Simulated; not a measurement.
# FeB2: a trial structure relaxed

Where does FeB2 go from the start given, CaCl2 type (Pnnm, No. 58)?

Computed with an electronic-structure code (DFT PBE, scalar-relativistic, plane waves, PAW, unless a step's input says otherwise).

1 further run of the same task is left out (it didn't finish).

## 1. The structure to begin with

Symmetry: Pnnm, No. 58, orthorhombic system. The conventional cell has a = 4.005 Å, b = 4.127 Å, c = 2.695 Å, α = 90.00°, β = 90.00°, γ = 90.00°. Fe (site symmetry 2/m) has 6 B at 1.74 to 1.77 Å as nearest neighbours. B (site symmetry m) is surrounded by 3 Fe at 1.74 to 1.77 Å.

As a file:

```cif
data_structure
_symmetry_space_group_name_H-M 'Pnnm'
_symmetry_Int_Tables_number 58
_cell_length_a 4.0046
_cell_length_b 4.1266
_cell_length_c 2.6954
_cell_angle_alpha 90.000
_cell_angle_beta 90.000
_cell_angle_gamma 90.000
_cell_volume 44.54
loop_
_atom_site_label
_atom_site_type_symbol
_atom_site_symmetry_multiplicity
_atom_site_Wyckoff_symbol
_atom_site_fract_x
_atom_site_fract_y
_atom_site_fract_z
_atom_site_occupancy
Fe1 Fe 2 a 0.50000 0.50000 0.50000 1
B1 B 4 g 0.22500 0.82500 0.50000 1
```

## 2. A first look at the start

input.yaml reads:

```yaml
crystal:
  lattice:
    - [4.0046264336, 0.0, 0.0]
    - [0.0, 4.1265621743, 0.0]
    - [0.0, 0.0, 2.695421638]
  atoms:
    - { symbol: Fe, position: [0.5, 0.5, 0.5], spin: 4.0 }
    - { symbol: Fe, position: [0.0, 0.0, 0.0], spin: 4.0 }
    - { symbol: B, position: [0.225, 0.825, 0.5] }
    - { symbol: B, position: [0.725, 0.675, 0.0] }
    - { symbol: B, position: [0.775, 0.175, 0.5] }
    - { symbol: B, position: [0.275, 0.325, 0.0] }
basis:
  ecutwfc: 420
kpoints:
  mp_grid: { grid: [4, 4, 6] }
hamiltonian:
  xc: pbe
scf:
  occupations: { method: gaussian, width: 0.1 }
  lower_state_search: "off"
output:
  forces: true
  stress: true
  eigenvalues: true
  populations: true
magnetization:
  spin_polarized: true
```

Started as:

```bash
dft run input.yaml --threads 1 --pin off --max-ram 2560MiB --backend cpu --events-out ev --progress --plain --runs-dir out
```

The log of the run, cut to the lines that bear on the results:

```text
[...]
SCF converged after 16 iterations
Magnetization: 0.0000 μB (22.0000 up, 22.0000 down)
Absolute magnetization: 0.0000 μB (∫|ρ↑−ρ↓|, with the PAW one-centre terms)
Spin contamination: 0.0000 ħ² per cell (⟨S²⟩ above its minimum at these occupations)
Per-site moments (μB) at R_I (Å): [(-1.1333791920025393e-6, 0.7158316284218538), (-1.13337919206783e-6, 0.7158316284218539), (3.732532303547e-7, 0.7158316284218538), (3.7325323018435593e-7, 0.7158316284218539), (3.732532303192863e-7, 0.715831628421854), (3.732532303023163e-7, 0.715831628421854)]
Free energy (F): -9573.135073 eV
[...]
E sigma→0 (E₀):  -9573.128808 eV
Entropy (-TS):   -0.012529 eV (-2.088 meV/atom)
[...]
  atom   4  B      1.27121921     0.14714625     0.00000000
  atom   5  B     -1.27121921     0.14714625     0.00000000
  atom   6  B     -1.27121921    -0.14714625     0.00000000
[...]
--- Stress (GPa, compression-positive) ---
      115.774560       0.000000       0.000000
        0.000000      98.131656       0.000000
        0.000000       0.000000      93.399825
  P = ⅓ Tr σ = 102.4353 GPa (1024.353 kbar)
--- Band table (eV; the first three rows and the last of 72) ---
[...]
--- Löwdin populations: 6 sites ---
  site symbol       q [e]    m [muB]
     0     Fe     15.7550    -0.0000
     1     Fe     15.7550    -0.0000
     2      B      3.0861     0.0000
     3      B      3.0861     0.0000
     4      B      3.0861     0.0000
     5      B      3.0861     0.0000
  spilling = 0.003306 (of n_electrons = 44.000000)
```

Run time: 9.4 s. Hardware: 1 thread of Intel Xeon Platinum 8375C at 2.90GHz (Ice Lake), shared host; peak memory 0.42 GiB.

Site by site:

```tsv
atom	Löwdin electrons
Fe1	15.76
Fe2	15.76
B3	3.09
B4	3.09
B5	3.09
B6	3.09
```

Read-out: pressure 102.4 GPa, largest force 1.28 eV/Å, gap on this mesh none (metal). Stress or forces are large, so a loose relaxation on a coarse mesh comes first.

(Part 1 of 3 ends here.)
